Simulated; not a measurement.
**Ru2Pt: a trial structure relaxed**

Aim: relax Ru2Pt from this start, MoSi2 (C11b) type (I4/mmm, No. 139), and see where it ends.

Computed with an electronic-structure code (DFT PBE, scalar-relativistic, plane waves, PAW, unless a step's input says otherwise).

## Step 1: The starting structure

Symmetry: I4/mmm, No. 139, tetragonal system. Conventional cell: a = 3.186 Å, b = 3.186 Å, c = 7.817 Å, α = 90.00°, β = 90.00°, γ = 90.00°. Ru (site symmetry 4mm) has 5 Ru at 2.58 to 2.62 Å and 5 Pt at 2.60 to 2.62 Å as nearest neighbours. Pt (site symmetry 4/mmm) has 10 Ru at 2.60 to 2.62 Å as nearest neighbours.

As a file:

```
Ru Pt
1.0
    -1.59324    1.59324    3.90842
     1.59324   -1.59324    3.90842
     1.59324    1.59324   -3.90842
Ru Pt
2 1
Direct
  0.66500 0.66500 0.00000
  0.33500 0.33500 0.00000
  0.00000 0.00000 0.00000
```

This is candidate A: MoSi2 (C11b) type (I4/mmm, No. 139).

## Step 2: A first look at the start (candidate A)

The input, input.yaml:

```yaml
crystal:
  lattice:
    - [-1.5932406355, 1.5932406355, 3.9084184339]
    - [1.5932406355, -1.5932406355, 3.9084184339]
    - [1.5932406355, 1.5932406355, -3.9084184339]
  atoms:
    - { symbol: Ru, position: [0.665, 0.665, 0.0] }
    - { symbol: Ru, position: [0.335, 0.335, 0.0] }
    - { symbol: Pt, position: [0.0, 0.0, 0.0] }
basis:
  ecutwfc: 420
kpoints:
  mp_grid: { grid: [8, 8, 8] }
hamiltonian:
  xc: pbe
scf:
  occupations: { method: gaussian, width: 0.1 }
  lower_state_search: "off"
output:
  forces: true
  stress: true
  eigenvalues: true
```

Command:

```
> dft run input.yaml --threads 1 --pin off --max-ram 2560MiB --backend cpu --events-out ev --progress --plain --runs-dir out
```

What it wrote, cut to the lines that bear on the results:

```text
[...]
SCF converged after 6 iterations
Free energy (F): -24278.835744 eV
[...]
E sigma→0 (E₀):  -24278.820385 eV
Entropy (-TS):   -0.030719 eV (-10.240 meV/atom)
Fermi energy:    25.399945 eV
[...]
--- Forces (eV/Å), atoms counted from 1 ---
  atom   1  Ru    -0.00000000     0.00000000     0.55221807
  atom   2  Ru     0.00000000    -0.00000000    -0.55221807
  atom   3  Pt     0.00000000     0.00000000     0.00000000
[...]
--- Stress (GPa, compression-positive) ---
       36.897869       0.000000       0.000000
        0.000000      36.897869       0.000000
        0.000000       0.000000      46.598736
  P = ⅓ Tr σ = 40.1315 GPa (401.315 kbar)
--- Band table (eV; the first three rows and the last of 59) ---
[...]
```

Wall time 3.1 s (1 thread of Arm Neoverse V1, shared host); peak memory 0.34 GiB.

The probe gives pressure 40.1 GPa, largest force 0.55 eV/Å, gap on this mesh none (metal). With stress or forces this large, a rough relaxation on a coarse mesh goes ahead of the careful one.

## Step 3: A loose first relaxation (candidate A)

Changes to input.yaml since step 2:

```diff
@@ -22 +22,6 @@
   eigenvalues: true
+relax:
+  adjacent_minimum: "off"
+  f_tol: 0.04
+  max_steps: 70
+  cell: { stress_tol: 0.4 }
```

Command:

```
> dft run input.yaml --threads 1 --pin off --max-ram 2560MiB --backend cpu --events-out ev --progress --plain --runs-dir out
```

What it wrote:

```text
Warning: RAYON_NUM_THREADS=1 ignored (pool sized by the plan → 1); use --threads N
basis.fft_grid_basis auto: the FFT boxes are laid along the combinations [[1, 0, 1], [0, 1, 1], [0, 0, 1]] of the cell's own vectors, 3.186, 3.186 and 4.511 Å long. The dense box has 24×24×32 points. Along the cell's own vectors, as sized, it would have 32×32×32, 1.78 times as many. Of the 16 symmetry operations that the crystal satisfies within crystal.symmetry.tolerance (time reversal apart; of a slab, those that keep its plane) the dense box along the cell's own vectors carries 16, and the one as laid loses 12 of those. basis.fft_grid_basis: typed keeps the cell's own vectors: state it where this run's energies or levels are differenced outside the engine with another run's, or held beside a run that keeps those vectors.
Engine: dft, aarch64-unknown-linux-gnu
Pseudopotentials: kind: paw
Pseudopotential: Ru, paw, valence charge 16, recommended cutoff 420 eV (normal), Ru.paw
Pseudopotential: Pt, paw, valence charge 18, recommended cutoff 420 eV (normal), Pt.paw
Functional definition: PBE
  parameter kappa = 0.804
  parameter beta = 0.06672455060314922
  exchange = pbe_x(kappa = kappa, mu = beta*pi^2/3)
  correlation = pbe_c(beta = beta)
Crystal: 3 atoms, lattice volume = 39.685 Å³
Basis set: ecut = 420 eV, 769 PW (Γ), FFT grids on a1+a3, a2+a3, a3, exchange–correlation on 48×48×64 points (8 copies of the dense FFT grid, shifted against one another)
Bands: 30, of which v1, the nominal top of the filled ones, is band 25 counted from 1 (24 counted from 0)
Symmetry: 16 space group operations
Space group: I4/mmm (ITA 139), of the structure as read, at distance tolerance 3.4e-5 Å
k-points: 59 of 512
Non-local potential: Ru, projectors of the file, l = 0: 3, l = 1: 2, l = 2: 2, l = 3: 1
Non-local potential: Pt, projectors of the file, l = 0: 3, l = 1: 2, l = 2: 2, l = 3: 1
PAW form: soft (Blöchl's): semilocal exchange-correlation on the pseudo side does not see the compensation charge
PAW one-centre angular grid: Ru, 590 points (default); XC on 64 Gauss nodes
PAW one-centre angular grid: Pt, 590 points (default); XC on 64 Gauss nodes
Initial density: superposition of atomic densities (neutral atoms: chi_scale 0, normalization atom), corrected by the library's trained network
Initial wavefunctions: pseudopotential atomic-orbital guess
Functional: x = pbe(κ = 0.804, μ = 0.2195149727645171), c = pbe(β = 0.06672455060314922)
SCF iter   1: F=—  HF=-24278.833895 eV  |F-HF|=—  |Δ(HF+E_count)|=         —  Δρ=5.64e-3  dr2=4.59e-3  ethr=1.77e-3  ⟨swp⟩=4.9  Hψ=6090  notcnv=0
preconditioner: auto → Kerker (q_TF=auto, 2.835 Å⁻¹)  [metal: Δε(μ)=0.018 eV  Ē_g=6.308 eV  σ=0.100 eV  W_gap=0.10  n_scr=14 (ndim 8)  ℏωp=30.1 eV  f_vac=0.000  D(μ)=6.13/eV (n_scr^D=102)]
SCF iter   2: F=—  HF=-24278.835748 eV  |F-HF|=—  |Δ(HF+E_count)|=   1.85e-3  Δρ=3.13e-3  dr2=1.48e-3  ethr=9.18e-6  ⟨swp⟩=2.0  Hψ=3562  notcnv=0
SCF iter   3: F=—  HF=-24278.835758 eV  |F-HF|=—  |Δ(HF+E_count)|=   9.85e-6  Δρ=4.19e-4  dr2=6.77e-5  ethr=2.96e-6  ⟨swp⟩=2.0  Hψ=2470  notcnv=0
SCF iter   4: F=—  HF=-24278.835745 eV  |F-HF|=—  |Δ(HF+E_count)|=   1.22e-5  Δρ=1.17e-4  dr2=7.58e-6  ethr=1.35e-7  ⟨swp⟩=2.2  Hψ=2695  notcnv=0
SCF iter   5: F=—  HF=-24278.835744 eV  |F-HF|=—  |Δ(HF+E_count)|=   1.45e-6  Δρ=3.41e-5  dr2=4.82e-7  ethr=1.52e-8  ⟨swp⟩=2.2  Hψ=2602  notcnv=0
SCF iter   6: F=-24278.835744 eV  HF=-24278.835744 eV  |F-HF|=2.55e-9  |Δ(HF+E_count)|=   3.61e-8  Δρ=6.79e-6  dr2=1.06e-8  ethr=2.00e-10  ⟨swp⟩=4.9  Hψ=6690  notcnv=0
SCF 1 converged in 6 iterations: F = -24278.835744 eV  dr2 = 1.06e-8
relax step   1: F+E_penalty+E_count = -24278.83574389 eV  Δ(F+E_penalty+E_count) = +0.000e0 eV  max|allowed force component| = 5.522e-1 eV/Å  Δτ_max = 0.0000 Å  P = +40.131 GPa  Ω = 39.685 Å³  (6 SCF iters, dr2 threshold 1.00e-7 eV, accepted)
Crystal: 3 atoms, lattice volume = 45.233 Å³
Basis set: ecut = 420 eV, 897 PW (Γ), FFT grids on a1+a3, a2+a3, a3, exchange–correlation on 48×48×64 points (8 copies of the dense FFT grid, shifted against one another)
Initial density: handed on by an earlier stage of this run
Initial wavefunctions: those handed on with the density
iter 1 solved again at ethr=4.65e-4 eV; its pass at ethr=3.10e-3 eV (dr2=2.33e-1 eV) is discarded
SCF iter   1: F=—  HF=-24279.385714 eV  |F-HF|=—  |Δ(HF+E_count)|=         —  Δρ=1.81e-2  dr2=2.36e-1  ethr=4.65e-4  ⟨swp⟩=1.6  Hψ=8139  notcnv=0
preconditioner: auto → Kerker (q_TF=auto, 2.774 Å⁻¹)  [metal: Δε(μ)=0.003 eV  Ē_g=5.337 eV  σ=0.100 eV  W_gap=0.02  n_scr=14 (ndim 8)  ℏωp=28.2 eV  f_vac=0.000  D(μ)=7.66/eV (n_scr^D=114)]
SCF iter   2: F=—  HF=-24279.365986 eV  |F-HF|=—  |Δ(HF+E_count)|=   1.97e-2  Δρ=8.61e-3  dr2=5.68e-2  ethr=4.65e-4  ⟨swp⟩=1.0  Hψ=1770  notcnv=0
SCF iter   3: F=—  HF=-24279.360057 eV  |F-HF|=—  |Δ(HF+E_count)|=   5.93e-3  Δρ=1.83e-3  dr2=1.53e-3  ethr=1.14e-4  ⟨swp⟩=1.1  Hψ=1775  notcnv=0
SCF iter   4: F=—  HF=-24279.359883 eV  |F-HF|=—  |Δ(HF+E_count)|=   1.74e-4  Δρ=3.59e-4  dr2=7.59e-5  ethr=3.06e-6  ⟨swp⟩=2.2  Hψ=2938  notcnv=0
SCF iter   5: F=—  HF=-24279.359884 eV  |F-HF|=—  |Δ(HF+E_count)|=   1.21e-6  Δρ=9.68e-5  dr2=3.92e-6  ethr=1.52e-7  ⟨swp⟩=2.2  Hψ=2642  notcnv=0
SCF iter   6: F=-24279.359884 eV  HF=-24279.359884 eV  |F-HF|=7.55e-8  |Δ(HF+E_count)|=   4.31e-7  Δρ=2.13e-5  dr2=2.00e-7  ethr=6.00e-10  ⟨swp⟩=5.3  Hψ=7484  notcnv=0
SCF 2 converged in 6 iterations: F = -24279.359884 eV  dr2 = 2.00e-7
relax step   2: F+E_penalty+E_count = -24279.35988388 eV  Δ(F+E_penalty+E_count) = -5.241e-1 eV  max|allowed force component| = 2.473e-1 eV/Å  Δτ_max = 0.0127 Å  P = -4.944 GPa  Ω = 45.233 Å³  energy of the carried Pulay correction = -3.117e-3 eV  (6 SCF iters, dr2 threshold 3.00e-7 eV, accepted)
Crystal: 3 atoms, lattice volume = 44.538 Å³
Basis set: ecut = 420 eV, 865 PW (Γ), FFT grids on a1+a3, a2+a3, a3, exchange–correlation on 48×48×64 points (8 copies of the dense FFT grid, shifted against one another)
iter 1 solved again at ethr=4.06e-6 eV; its pass at ethr=3.10e-3 eV (dr2=2.03e-3 eV) is discarded
SCF iter   1: F=—  HF=-24279.377162 eV  |F-HF|=—  |Δ(HF+E_count)|=         —  Δρ=1.71e-3  dr2=1.93e-3  ethr=4.06e-6  ⟨swp⟩=2.0  Hψ=7846  notcnv=0
preconditioner: auto → Kerker (q_TF=auto, 2.781 Å⁻¹)  [metal: Δε(μ)=0.017 eV  Ē_g=5.429 eV  σ=0.100 eV  W_gap=0.10  n_scr=14 (ndim 8)  ℏωp=28.4 eV  f_vac=0.000  D(μ)=7.08/eV (n_scr^D=110)]
SCF iter   2: F=—  HF=-24279.376974 eV  |F-HF|=—  |Δ(HF+E_count)|=   1.87e-4  Δρ=9.83e-4  dr2=6.47e-4  ethr=3.86e-6  ⟨swp⟩=1.0  Hψ=1770  notcnv=0
SCF iter   3: F=—  HF=-24279.376879 eV  |F-HF|=—  |Δ(HF+E_count)|=   9.52e-5  Δρ=1.65e-4  dr2=1.75e-5  ethr=1.29e-6  ⟨swp⟩=2.3  Hψ=2494  notcnv=0
SCF iter   4: F=—  HF=-24279.376879 eV  |F-HF|=—  |Δ(HF+E_count)|=   2.37e-8  Δρ=3.70e-5  dr2=7.22e-7  ethr=3.50e-8  ⟨swp⟩=2.1  Hψ=2598  notcnv=0
iter 5 did not close the SCF: its close was put off for the readings that it lacked (scf_convergence_deferred on its scf_iter line)
SCF iter   5: F=-24279.376879 eV  HF=-24279.376879 eV  |F-HF|=1.33e-8  |Δ(HF+E_count)|=   6.55e-8  Δρ=9.71e-6  dr2=3.91e-8  ethr=1.44e-9  ⟨swp⟩=2.3  Hψ=2771  notcnv=0
SCF iter   6: F=-24279.376879 eV  HF=-24279.376879 eV  |F-HF|=4.58e-10  |Δ(HF+E_count)|=   4.39e-9  Δρ=2.44e-6  dr2=2.04e-9  ethr=7.82e-11  ⟨swp⟩=2.0  Hψ=6073  notcnv=0
SCF 3 converged in 6 iterations: F = -24279.376879 eV  dr2 = 2.04e-9
relax step   3: F+E_penalty+E_count = -24279.37687923 eV  Δ(F+E_penalty+E_count) = -1.700e-2 eV  max|allowed force component| = 2.204e-1 eV/Å  Δτ_max = 0.0060 Å  P = -1.099 GPa  Ω = 44.538 Å³  energy of the carried Pulay correction = -2.749e-3 eV  (6 SCF iters, dr2 threshold 3.00e-7 eV, accepted)
[... from here on, the SCF cycles and remarks between the steps are left out ...]
relax step   4: F+E_penalty+E_count = -24279.38163648 eV  Δ(F+E_penalty+E_count) = -4.757e-3 eV  max|allowed force component| = 1.658e-1 eV/Å  Δτ_max = 0.0104 Å  P = +0.498 GPa  Ω = 44.265 Å³  energy of the carried Pulay correction = -2.602e-3 eV  (6 SCF iters, dr2 threshold 3.00e-7 eV, accepted)
relax step   5: F+E_penalty+E_count = -24279.38957600 eV  Δ(F+E_penalty+E_count) = -7.940e-3 eV  max|allowed force component| = 1.390e-1 eV/Å  Δτ_max = 0.0284 Å  P = +0.221 GPa  Ω = 44.362 Å³  energy of the carried Pulay correction = -2.655e-3 eV  (6 SCF iters, dr2 threshold 3.00e-7 eV, accepted)
relax step   6: F+E_penalty+E_count = -24279.08094546 eV  Δ(F+E_penalty+E_count) = +3.086e-1 eV  max|allowed force component| = 2.765e0 eV/Å  Δτ_max = 0.1956 Å  P = +8.493 GPa  Ω = 44.798 Å³  energy of the carried Pulay correction = -2.887e-3 eV  (7 SCF iters, dr2 threshold 3.00e-7 eV, rejected (line search))
relax step   7: F+E_penalty+E_count = -24279.39360665 eV  Δ(F+E_penalty+E_count) = -4.031e-3 eV  max|allowed force component| = 2.002e-1 eV/Å  Δτ_max = 0.0117 Å  P = -0.476 GPa  Ω = 44.499 Å³  energy of the carried Pulay correction = -2.728e-3 eV  (8 SCF iters, accepted)
relax step   8: F+E_penalty+E_count = -24279.39937934 eV  Δ(F+E_penalty+E_count) = -5.773e-3 eV  max|allowed force component| = 2.057e-1 eV/Å  Δτ_max = 0.0139 Å  P = -0.515 GPa  Ω = 44.549 Å³  energy of the carried Pulay correction = -2.754e-3 eV  (6 SCF iters, dr2 threshold 3.00e-7 eV, accepted)
relax step   9: F+E_penalty+E_count = -24279.20932418 eV  Δ(F+E_penalty+E_count) = +1.901e-1 eV  max|allowed force component| = 2.074e0 eV/Å  Δτ_max = 0.1469 Å  P = +5.245 GPa  Ω = 44.943 Å³  energy of the carried Pulay correction = -2.964e-3 eV  (6 SCF iters, dr2 threshold 3.00e-7 eV, rejected (line search))
relax step  10: F+E_penalty+E_count = -24279.40439331 eV  Δ(F+E_penalty+E_count) = -5.014e-3 eV  max|allowed force component| = 1.607e-1 eV/Å  Δτ_max = 0.0135 Å  P = -0.441 GPa  Ω = 44.590 Å³  energy of the carried Pulay correction = -2.776e-3 eV  (8 SCF iters, accepted)
relax step  11: F+E_penalty+E_count = -24279.40882379 eV  Δ(F+E_penalty+E_count) = -4.430e-3 eV  max|allowed force component| = 1.374e-2 eV/Å  Δτ_max = 0.0262 Å  P = -0.013 GPa  Ω = 44.657 Å³  energy of the carried Pulay correction = -2.812e-3 eV  (6 SCF iters, dr2 threshold 3.00e-7 eV, accepted)
Initial wavefunctions: pseudopotential atomic-orbital guess (no wavefunctions were taken with the density)
iter 1 solved again at ethr=5.37e-8 eV; its pass at ethr=3.10e-3 eV (dr2=2.68e-5 eV) is discarded
SCF iter   1: F=—  HF=-24279.411055 eV  |F-HF|=—  |Δ(HF+E_count)|=         —  Δρ=5.67e-4  dr2=6.57e-6  ethr=5.37e-8  ⟨swp⟩=3.0  Hψ=11239  notcnv=0
preconditioner: auto → Kerker (q_TF=auto, 2.780 Å⁻¹)  [metal: Δε(μ)=0.008 eV  Ē_g=5.434 eV  σ=0.100 eV  W_gap=0.04  n_scr=14 (ndim 8)  ℏωp=28.3 eV  f_vac=0.000  D(μ)=5.33/eV (n_scr^D=78)]
SCF iter   2: F=—  HF=-24279.411213 eV  |F-HF|=—  |Δ(HF+E_count)|=   1.58e-4  Δρ=2.92e-4  dr2=1.77e-6  ethr=1.31e-8  ⟨swp⟩=1.0  Hψ=1770  notcnv=0
SCF iter   3: F=—  HF=-24279.411274 eV  |F-HF|=—  |Δ(HF+E_count)|=   6.07e-5  Δρ=7.02e-6  dr2=7.40e-9  ethr=3.54e-9  ⟨swp⟩=3.0  Hψ=3171  notcnv=0
iter 4 did not close the SCF: its close was put off for the readings that it lacked (scf_convergence_deferred on its scf_iter line)
SCF iter   4: F=-24279.411274 eV  HF=-24279.411274 eV  |F-HF|=5.46e-11  |Δ(HF+E_count)|=   2.16e-9  Δρ=1.41e-6  dr2=4.83e-10  ethr=1.48e-11  ⟨swp⟩=1.2  Hψ=2027  notcnv=0
iter 5 did not close the SCF: its close was put off for the readings that it lacked (scf_convergence_deferred on its scf_iter line)
SCF iter   5: F=-24279.411274 eV  HF=-24279.411274 eV  |F-HF|=3.64e-12  |Δ(HF+E_count)|=  6.55e-11  Δρ=3.10e-7  dr2=2.97e-11  ethr=1.00e-12  ⟨swp⟩=2.0  Hψ=3049  notcnv=0
SCF iter   6: F=-24279.411274 eV  HF=-24279.411274 eV  |F-HF|=0.00e0  |Δ(HF+E_count)|=    0.00e0  Δρ=5.58e-8  dr2=8.88e-13  ethr=1.00e-12  ⟨swp⟩=2.0  Hψ=4757  notcnv=0
SCF 12 converged in 6 iterations: F = -24279.411274 eV  dr2 = 8.88e-13
relax step  12: F+E_penalty+E_count = -24279.41127395 eV  Δ(F+E_penalty+E_count) = -2.450e-3 eV  max|allowed force component| = 1.350e-2 eV/Å  Δτ_max = 0.0000 Å  P = +0.016 GPa  Ω = 44.657 Å³  stress off target by 2.35e-2 GPa  SCF on the basis re-selected at this cell (its energy is not comparable with the rows above)  (6 SCF iters)
basis re-selected at this cell: Δ(F+E_penalty+E_count) = -2.450e-3 eV, ΔP = +0.029 GPa vs the last step (what re-selecting the basis moved, of the pressure what is left beyond the Pulay correction that the steps carried, after the strain that the cell walked since its last selection, with what the two solves' SCF thresholds leave and, on support functions, any second-order correction that the steps lacked; it is no measure of the basis error at this ecutwfc). This SCF's stress stands 2.35e-2 GPa from its target on what of the cell is left free (relax.cell.stress_tol is 4.00e-1 GPa) and its largest allowed force component is 1.35e-2 eV/Å (relax.f_tol is 4.00e-2 eV/Å): within both
SCF converged after 6 iterations
Free energy (F): -24279.411274 eV
Harris-Foulkes:  -24279.411274 eV  (|F-HF|=0.00e0)
Internal energy: -24279.384608 eV  (E = F + TS)
E sigma→0 (E₀):  -24279.397941 eV
Entropy (-TS):   -0.026666 eV (-8.889 meV/atom)
Fermi energy:    21.946875 eV
--- Per-component energies (eV) ---
  E_band       = -302.854884
  E_kinetic    = 1664.928526
  E_local      = -4211.422574  (includes V_loc(G=0)·N_el)
  E_nonlocal   = 887.452404
  E_hartree    = 1434.605298
  E_xc         = -641.826247
  E_vxc        = -779.830314  (∫ρ·V_xc dr)
  E_paw        = -16376.195502  (= ΣΔE_a)
  E_vpaw       = -733.193327  (= ΣTr[D̂ρ^β])
  E_aug_tail   = -0.000188  (compensation charges beyond the density's cutoff)
  E_ewald      = -7036.926324
  E_smearing   = -0.026666  (= −TS)
  E_closure    = -0.000000  (closes the sum)
  Σ components = -24279.411274   (vs F -24279.411274, Δ=0.00e0)
--- Forces (eV/Å), atoms counted from 1 ---
  atom   1  Ru     0.00000000     0.00000000    -0.01350060
  atom   2  Ru    -0.00000000     0.00000000     0.01350060
  atom   3  Pt     0.00000000     0.00000000     0.00000000
  max |Σ_I F_I| component: 1.73e-18 eV/Å
--- Stress (GPa, compression-positive) ---
        0.023544       0.000000       0.000000
        0.000000       0.023544      -0.000000
        0.000000       0.000000       0.000920
  P = ⅓ Tr σ = 0.0160 GPa (0.160 kbar)
--- Band table (eV; the first three rows and the last of 59) ---
  k-point 0: bands = ["-76.4517", "-50.9769", "-50.7902", "-30.8599", "-30.5736", "-30.5736", "-21.1037", "-21.1037", "-21.0125", "-20.7449", "-20.5947", "-20.5947", "13.4300", "17.0460", "17.2877", "17.4846", "17.9567", "18.1369", "19.1141", "19.1141", "19.8771", "20.2855", "20.2855", "20.3085", "20.3085", "21.0445", "22.4983", "23.0118", "27.2689", "28.6669"]
  k-point 1: bands = ["-76.4515", "-50.9627", "-50.8023", "-30.8590", "-30.5784", "-30.5781", "-21.1254", "-21.0686", "-21.0385", "-20.7122", "-20.6531", "-20.5916", "13.9743", "17.1871", "17.3819", "17.5963", "17.7275", "18.0775", "18.8185", "19.0712", "19.2066", "19.8478", "20.3703", "20.4109", "20.4625", "22.3809", "22.3969", "23.4172", "27.9055", "29.1921"]
  k-point 2: bands = ["-76.4509", "-50.9282", "-50.8313", "-30.8563", "-30.5902", "-30.5896", "-21.1775", "-21.1171", "-20.9794", "-20.7756", "-20.6396", "-20.5842", "15.1332", "16.8814", "17.4502", "17.5456", "17.7149", "18.3273", "18.6325", "19.2118", "19.2132", "19.6775", "20.7487", "20.8223", "21.2242", "22.1574", "22.9862", "23.0267", "28.8280", "29.6553"]
  k-point 58: bands = ["-76.4517", "-50.9708", "-50.7970", "-30.8536", "-30.5741", "-30.5741", "-21.1073", "-21.1073", "-20.9226", "-20.8478", "-20.5888", "-20.5888", "15.5106", "15.7926", "15.8135", "16.4629", "18.1585", "18.1585", "18.9628", "19.2423", "19.6481", "19.7360", "19.7360", "21.4130", "22.3857", "22.4638", "23.0603", "23.0603", "23.8568", "28.9263"]
--- Relaxed structure (11 steps of the walk, 9 accepted, 1 SCFs on fresh bases) ---
  F+E_penalty+E_count = -24279.41127395 eV   max|allowed force component| = 1.350e-2 eV/Å   (the final SCF, on the basis selected at the relaxed cell)
  cell:  # Å, volume = 44.6565 Å³
    - [-1.6379342831843646, 1.6379342831843646, 4.161328939471107]
    - [1.6379342831843646, -1.6379342831843646, 4.161328939471107]
    - [1.6379342831843646, 1.6379342831843646, -4.161328939471107]
  atoms:
    - { symbol: Ru, position: [0.680688290322198, 0.680688290322198, -1.1121130160377228e-34] }
    - { symbol: Ru, position: [0.319311709677802, 0.319311709677802, -5.765627123836798e-35] }
    - { symbol: Pt, position: [-2.2192141211526047e-19, -2.219214121152604e-19, 6.15030817700644e-35] }
```

Run time: 45 s. Hardware: 1 thread of Arm Neoverse V1, shared host; peak memory 0.37 GiB.

Relaxation path:

```csv
step,E - E(step 1) (eV/cell),largest force component (eV/Å),pressure (GPa),volume (Å³)
1,0.0000,0.5522,40.13,39.68
2,-0.5241,0.2473,-4.94,45.23
3,-0.5411,0.2204,-1.10,44.54
4,-0.5459,0.1658,0.50,44.26
5,-0.5538,0.1390,0.22,44.36
6,-0.2452,2.7655,8.49,44.80
7,-0.5579,0.2002,-0.48,44.50
8,-0.5636,0.2057,-0.51,44.55
9,-0.3736,2.0743,5.24,44.94
10,-0.5686,0.1607,-0.44,44.59
11,-0.5731,0.0137,-0.01,44.66
12,-0.5755,0.0135,0.02,44.66
```

Step 1 is the start. Step 12 repeats the geometry before it on a plane-wave basis chosen anew for that cell, so its energy need not be comparable with the rows above. Steps 6, 9 were tried and not accepted.

Lengths and angles in the start's conventional setting:

|  | before | after | change |
| --- | --- | --- | --- |
| a (Å) | 3.186 | 3.276 | +2.8 % |
| b (Å) | 3.186 | 3.276 | +2.8 % |
| c (Å) | 7.817 | 8.323 | +6.5 % |
| volume (Å³/atom) | 13.23 | 14.89 | +12.5 % |
| shortest distance (Å) | 2.580 | 2.588 | +0.3 % |
| space group (0.01 Å) | I4/mmm | I4/mmm | same |

Forces and stress were held to the start's 16 operations: a distortion of lower symmetry was not tested.

[end of part 1 of 3]
